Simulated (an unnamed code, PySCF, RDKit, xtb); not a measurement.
# BSiH7SeO: a search for the lowest isomer, part 3 of 3

Task: start from the formula BSiH7SeO, draw up candidate structures, narrow them down in stages, and characterise the one that lies lowest at 600 K.

xtb, the unnamed code and PySCF; isolated molecules. The steps go on from the part before.

### 15 Electronic excitations (TD-CAM-B3LYP/def2-SVPD)

An in-house driver calls PySCF's response routines at TD-CAM-B3LYP/def2-SVPD; it has no typed input.

Log:

```text
coarse grid: 41408 points
cycle   1  E = -2794.8858663694  dE = -7.679e-01  |g| = 7.034e-01  |ddm| = 3.783e+00
cycle   2  E = -2794.8215093832  dE =  6.436e-02  |g| = 9.486e-01  |ddm| = 1.613e+00
cycle   3  E = -2794.9909492073  dE = -1.694e-01  |g| = 8.106e-02  |ddm| = 8.121e-01
cycle   4  E = -2794.9924609030  dE = -1.512e-03  |g| = 2.500e-02  |ddm| = 1.515e-01
cycle   5  E = -2794.9926486047  dE = -1.877e-04  |g| = 4.014e-03  |ddm| = 5.478e-02
cycle   6  E = -2794.9926545864  dE = -5.982e-06  |g| = 1.081e-03  |ddm| = 1.021e-02
final grid: 85024 points
cycle   7  E = -2794.9926187177  dE = -3.408e-07  |g| = 7.609e-04  |ddm| = 4.904e-03
cycle   8  E = -2794.9926187940  dE = -7.638e-08  |g| = 6.448e-04  |ddm| = 2.459e-03
cycle   9  E = -2794.9926189091  dE = -1.150e-07  |g| = 5.143e-05  |ddm| = 1.065e-03
cycle  10  E = -2794.9926189099  dE = -8.449e-10  |g| = 2.328e-05  |ddm| = 1.109e-04
converged SCF energy = -2794.9926189099

Static polarisability (au): isotropic 77.708, principal 66.185 77.852 89.088

Singlet excitations
state   eV       nm        f      main configurations
  1   6.4954    190.9   0.00423   H->L 0.41, H-1->L 0.19, H-1->L+1 0.08
  2   6.8977    179.7   0.00667   H->L 0.40, H->L+1 0.22, H-1->L+1 0.13
  3   7.0133    176.8   0.00610   H-1->L 0.52, H->L+1 0.34
  4   7.2415    171.2   0.04214   H->L+2 0.58, H->L+1 0.09, H->L 0.09
  5   7.3644    168.4   0.03473   H-1->L+1 0.59, H->L+2 0.14, H-1->L+2 0.09
  6   7.5809    163.5   0.04738   H-2->L 0.41, H-1->L+2 0.15, H-2->L+1 0.14
  7   7.6681    161.7   0.14129   H-1->L+2 0.34, H-2->L 0.24, H->L+3 0.10
  8   7.6895    161.2   0.01584   H-2->L+1 0.32, H-2->L+2 0.26, H-2->L 0.12

Triplet excitations (Tamm-Dancoff, eV): 5.9956 6.3690 6.5240
```

The roots found:

```
excited state  energy (eV)  strength
            1        6.495    0.0042
            2        6.898    0.0067
            3        7.013    0.0061
            4        7.242    0.0421
            5        7.364    0.0347
            6        7.581    0.0474
            7        7.668    0.1413
            8        7.689    0.0158
```

### 16 NMR shieldings (GIAO PBE0/pcSseg-1)

An in-house driver calls PySCF's response routines at GIAO PBE0/pcSseg-1; it has no typed input.

Log:

```text
coarse grid: 41408 points
cycle   1  E = -2794.4331492641  dE = -8.600e-01  |g| = 1.003e+00  |ddm| = 2.956e+00
cycle   2  E = -2794.2419603356  dE =  1.912e-01  |g| = 1.315e+00  |ddm| = 1.697e+00
cycle   3  E = -2794.5462100162  dE = -3.042e-01  |g| = 2.652e-01  |ddm| = 1.308e+00
cycle   4  E = -2794.5585201077  dE = -1.231e-02  |g| = 6.059e-02  |ddm| = 2.257e-01
cycle   5  E = -2794.5592349599  dE = -7.149e-04  |g| = 1.337e-02  |ddm| = 6.445e-02
cycle   6  E = -2794.5592901736  dE = -5.521e-05  |g| = 2.522e-03  |ddm| = 1.717e-02
cycle   7  E = -2794.5592922074  dE = -2.034e-06  |g| = 6.937e-04  |ddm| = 3.514e-03
final grid: 85024 points
cycle   8  E = -2794.5592979223  dE = -2.698e-08  |g| = 7.447e-04  |ddm| = 2.186e-03
cycle   9  E = -2794.5592978764  dE =  4.586e-08  |g| = 9.124e-04  |ddm| = 1.839e-03
cycle  10  E = -2794.5592980843  dE = -2.079e-07  |g| = 1.253e-04  |ddm| = 9.859e-04
cycle  11  E = -2794.5592980872  dE = -2.838e-09  |g| = 2.045e-05  |ddm| = 1.046e-04
cycle  12  E = -2794.5592980872  dE = -6.730e-11  |g| = 2.810e-06  |ddm| = 1.819e-05
converged SCF energy = -2794.5592980872

GIAO shielding tensors (ppm)
atom      isotropic    diamagn.    paramagn.     s11        s22        s33       span
  0 B      128.506     193.063     -64.557    115.063    118.082    152.374     37.312
  1 O      297.647     388.781     -91.134    257.086    303.364    332.490     75.404
  2 Se    1998.124    3004.896   -1006.772   1774.654   1943.207   2276.512    501.858
  3 Si     368.114     877.969    -509.855    335.453    342.361    426.528     91.075
  4 H       29.277      31.157      -1.880     25.818     26.531     35.481      9.662
  5 H       29.097      32.438      -3.341     25.226     27.441     34.622      9.396
  6 H       28.547      29.686      -1.138     24.215     26.874     34.553     10.339
  7 H       29.341      31.761      -2.420     21.921     22.426     43.675     21.755
  8 H       25.890      26.906      -1.016     21.911     23.968     31.789      9.878
  9 H       25.938      27.519      -1.581     21.628     24.283     31.902     10.274
 10 H       27.264      30.605      -3.340     16.251     26.215     39.326     23.075
```

Isotropic shieldings (absolute, not shifts; non-relativistic, which misses 10 ppm and more beside bromine and heavier atoms):

```
atoms  shielding (ppm)
   B1            128.5
   O2            297.6
  Se3           1998.1
  Si4            368.1
   H5            29.28
   H6            29.10
   H7            28.55
   H8            29.34
   H9            25.89
  H10            25.94
  H11            27.26
```

### 17 The cation at the same geometry (PBE0/def2-TZVPD)

Contents of input.yaml:

```yaml
crystal:
  periodic: [false, false, false]
  atoms:
    - {symbol: B, position_ang: [0.257060, 0.812942, -0.935656]}
    - {symbol: O, position_ang: [2.673018, -0.833218, 0.306733]}
    - {symbol: Se, position_ang: [-0.193141, 0.487880, 1.169029]}
    - {symbol: Si, position_ang: [2.059510, -0.005587, 1.589439]}
    - {symbol: H, position_ang: [1.137246, 1.652443, -0.829357]}
    - {symbol: H, position_ang: [0.615879, -0.278564, -1.344134]}
    - {symbol: H, position_ang: [-0.790141, 1.218002, -1.391172]}
    - {symbol: H, position_ang: [-0.623776, -0.923253, 1.153200]}
    - {symbol: H, position_ang: [2.164861, -0.861575, 2.795345]}
    - {symbol: H, position_ang: [2.617495, 1.355540, 1.807712]}
    - {symbol: H, position_ang: [2.352817, -0.515271, -0.556815]}
basis:
  gaussian:
    orbitals: def2-TZVPD
total_charge: 1
magnetization:
  spin_polarized: true
  initial_magnetization: 1
hamiltonian:
  xc: {name: PBE0}
```

Command:

```sh
$ dft run input.yaml --threads 2 --pin off --max-ram 4350MiB --events-out events.jsonl --progress --plain --runs-dir runs
```

Log (excerpt; [...] marks lines left out):

```text
Warning: RAYON_NUM_THREADS=2 ignored (pool sized by the plan → 2); use --threads N
[... 2 set-up lines as earlier in the session ...]
[...]
1455 factors; their error is unknown
[...]
mean field -76042.64666824 eV, -2794.5157215005 hartree, gradient 9.3e-6 eV, S^2 0.756911; 6 other end points of the search recorded, 0 dependent functions left out
reference -76042.64671072 eV, -2794.5157230618 hartree; 34, 33 occupied and 206, 207 virtual orbitals, 1455 factors
Total energy: -76042.64671072 eV, -2794.5157230618 hartree
```

Wall time 38 s (2 threads of Arm Neoverse V1, shared host); peak memory 0.94 GiB.

Difference from the parent: 10.40 eV.

### 18 The anion at the same geometry (PBE0/def2-TZVPD)

Contents of input.yaml:

```yaml
crystal:
  periodic: [false, false, false]
  atoms:
    - symbol: B
      position_ang: [0.257060, 0.812942, -0.935656]
    - symbol: O
      position_ang: [2.673018, -0.833218, 0.306733]
    - symbol: Se
      position_ang: [-0.193141, 0.487880, 1.169029]
    - symbol: Si
      position_ang: [2.059510, -0.005587, 1.589439]
    - symbol: H
      position_ang: [1.137246, 1.652443, -0.829357]
    - symbol: H
      position_ang: [0.615879, -0.278564, -1.344134]
    - symbol: H
      position_ang: [-0.790141, 1.218002, -1.391172]
    - symbol: H
      position_ang: [-0.623776, -0.923253, 1.153200]
    - symbol: H
      position_ang: [2.164861, -0.861575, 2.795345]
    - symbol: H
      position_ang: [2.617495, 1.355540, 1.807712]
    - symbol: H
      position_ang: [2.352817, -0.515271, -0.556815]
basis:
  gaussian: {orbitals: def2-TZVPD}
total_charge: -1
magnetization: {spin_polarized: true, initial_magnetization: 1}
hamiltonian: {xc: {name: PBE0}}
scf: {lower_state_search: off}
```

Command:

```sh
$ dft run input.yaml --threads 2 --pin off --max-ram 4350MiB --events-out events.jsonl --progress --plain --runs-dir runs
```

Log (excerpt; [...] marks lines left out):

```text
Warning: RAYON_NUM_THREADS=2 ignored (pool sized by the plan → 2); use --threads N
[... 2 set-up lines as earlier in the session ...]
[...]
1455 factors; their error is unknown
[...]
mean field -76052.65786964 eV, -2794.8836263663 hartree, gradient 8.7e-6 eV, S^2 0.750684; 0 other end points of the search recorded, 0 dependent functions left out
reference -76052.65791828 eV, -2794.8836281539 hartree; 35, 34 occupied and 205, 206 virtual orbitals, 1455 factors
Total energy: -76052.65791828 eV, -2794.8836281539 hartree
Checks for a lower state left out: stability, starts, cluster_reference, orbital_swaps, neighbouring_geometries, increment
```

Run time: 15 s. Hardware: 2 threads of Arm Neoverse V1, shared host; peak memory 0.84 GiB.

Parent less the species with the added electron: -0.39 eV. The extra electron isn't bound at this geometry, so the number measures the basis, not the molecule.

### 19 The triplet at the same geometry (PBE0/def2-TZVPD)

Contents of input.yaml:

```yaml
crystal:
  periodic: [false, false, false]
  atoms:
    - {symbol: B, position_ang: [0.257060, 0.812942, -0.935656]}
    - {symbol: O, position_ang: [2.673018, -0.833218, 0.306733]}
    - {symbol: Se, position_ang: [-0.193141, 0.487880, 1.169029]}
    - {symbol: Si, position_ang: [2.059510, -0.005587, 1.589439]}
    - {symbol: H, position_ang: [1.137246, 1.652443, -0.829357]}
    - {symbol: H, position_ang: [0.615879, -0.278564, -1.344134]}
    - {symbol: H, position_ang: [-0.790141, 1.218002, -1.391172]}
    - {symbol: H, position_ang: [-0.623776, -0.923253, 1.153200]}
    - {symbol: H, position_ang: [2.164861, -0.861575, 2.795345]}
    - {symbol: H, position_ang: [2.617495, 1.355540, 1.807712]}
    - {symbol: H, position_ang: [2.352817, -0.515271, -0.556815]}
basis:
  gaussian:
    orbitals: def2-TZVPD
magnetization:
  spin_polarized: true
  initial_magnetization: 2
hamiltonian:
  xc: {name: PBE0}
```

Command:

```sh
$ dft run input.yaml --threads 2 --pin off --max-ram 4350MiB --events-out events.jsonl --progress --plain --runs-dir runs
```

Log (excerpt; [...] marks lines left out):

```text
Warning: RAYON_NUM_THREADS=2 ignored (pool sized by the plan → 2); use --threads N
[... 2 set-up lines as earlier in the session ...]
[...]
1455 factors; their error is unknown
[...]
mean field -76047.09811241 eV, -2794.6793090566 hartree, gradient 3.5e-6 eV, S^2 2.007972; 7 other end points of the search recorded, 0 dependent functions left out
reference -76047.09817507 eV, -2794.6793113594 hartree; 35, 33 occupied and 205, 207 virtual orbitals, 1455 factors
Total energy: -76047.09817507 eV, -2794.6793113594 hartree
```

Run time: 62 s. Hardware: 2 threads of Arm Neoverse V1, shared host; peak memory 1.4 GiB.

It lies 5.95 eV above the singlet.

### 20 What came out

This closing draws on all 3 parts.

| quantity | value |
| --- | --- |
| lowest structure found | [BH3][SeH][SiH2][OH] ‡, singlet, C1 |
| next finalist | [BH3][SeH][SiH2][OH] ‡, singlet, 0.5 kcal/mol higher in G |
| share at equilibrium, among the finalists | 49.5 % |
| funnel | 46 starts, 39 minima at GFN2-xTB, 19 screening runs, 6 relaxed, 4 ranked |
| harmonic wavenumbers, lowest and highest (r2SCAN-D4/def2-SVP) | 91 and 3712 cm⁻¹ |
| rotational constants, same geometry | 0.1786, 0.07389, 0.05702 cm⁻¹ |
| dipole moment (PBE0/def2-TZVPD) | 2.81 D |
| HOMO energy (PBE0/def2-TZVPD) | -8.42 eV |
| LUMO energy (PBE0/def2-TZVPD) | -0.75 eV |
| HOMO–LUMO gap (PBE0/def2-TZVPD) | 7.67 eV |
| lowest excitation (TD-CAM-B3LYP/def2-SVPD) | 6.50 eV (f = 0.004) |
| strongest of the states computed, same level | 7.67 eV (f = 0.141) |
| lowest triplet excitation, same level, Tamm-Dancoff | 6.00 eV |
| vertical ionisation energy | 10.40 eV |
| vertical electron affinity | -0.39 eV (unbound: the value depends on the basis) |
| vertical triplet less singlet | +5.95 eV |

The lowest structure found is `[BH3][SeH][SiH2][OH]` ‡. The next finalist is drawn with the same bonds. At 0.5 kcal/mol the two aren't resolved. r2SCAN-D4/def2-SVP and r2SCAN-D4/def2-SVP, relaxed already put its bonding pattern lowest among the structures in one piece; GFN2-xTB and HF/STO-3G favour the singlet [SiH3][OH+][BH2-][SeH] (c228b, not a finalist); HF/def2-SVP and MP2/def2-SVP favour the singlet [SiH3][OH+][BH2-][SeH]. 4 minima inside the window were never screened. A loose complex, BO[SiH3].[SeH2], lay -0.9 kcal/mol from the best structure in one piece at the screening level; it was neither relaxed nor ranked, and may be the true minimum. Lowest found is not proven lowest: the search is finite, and each finalist counts with one conformer. Patterns outside the rules of the enumeration were met only by chance.

‡ marks the bonded skeleton alone, with all bonds drawn single: no Lewis structure was assigned that passes a check against the bond lengths.
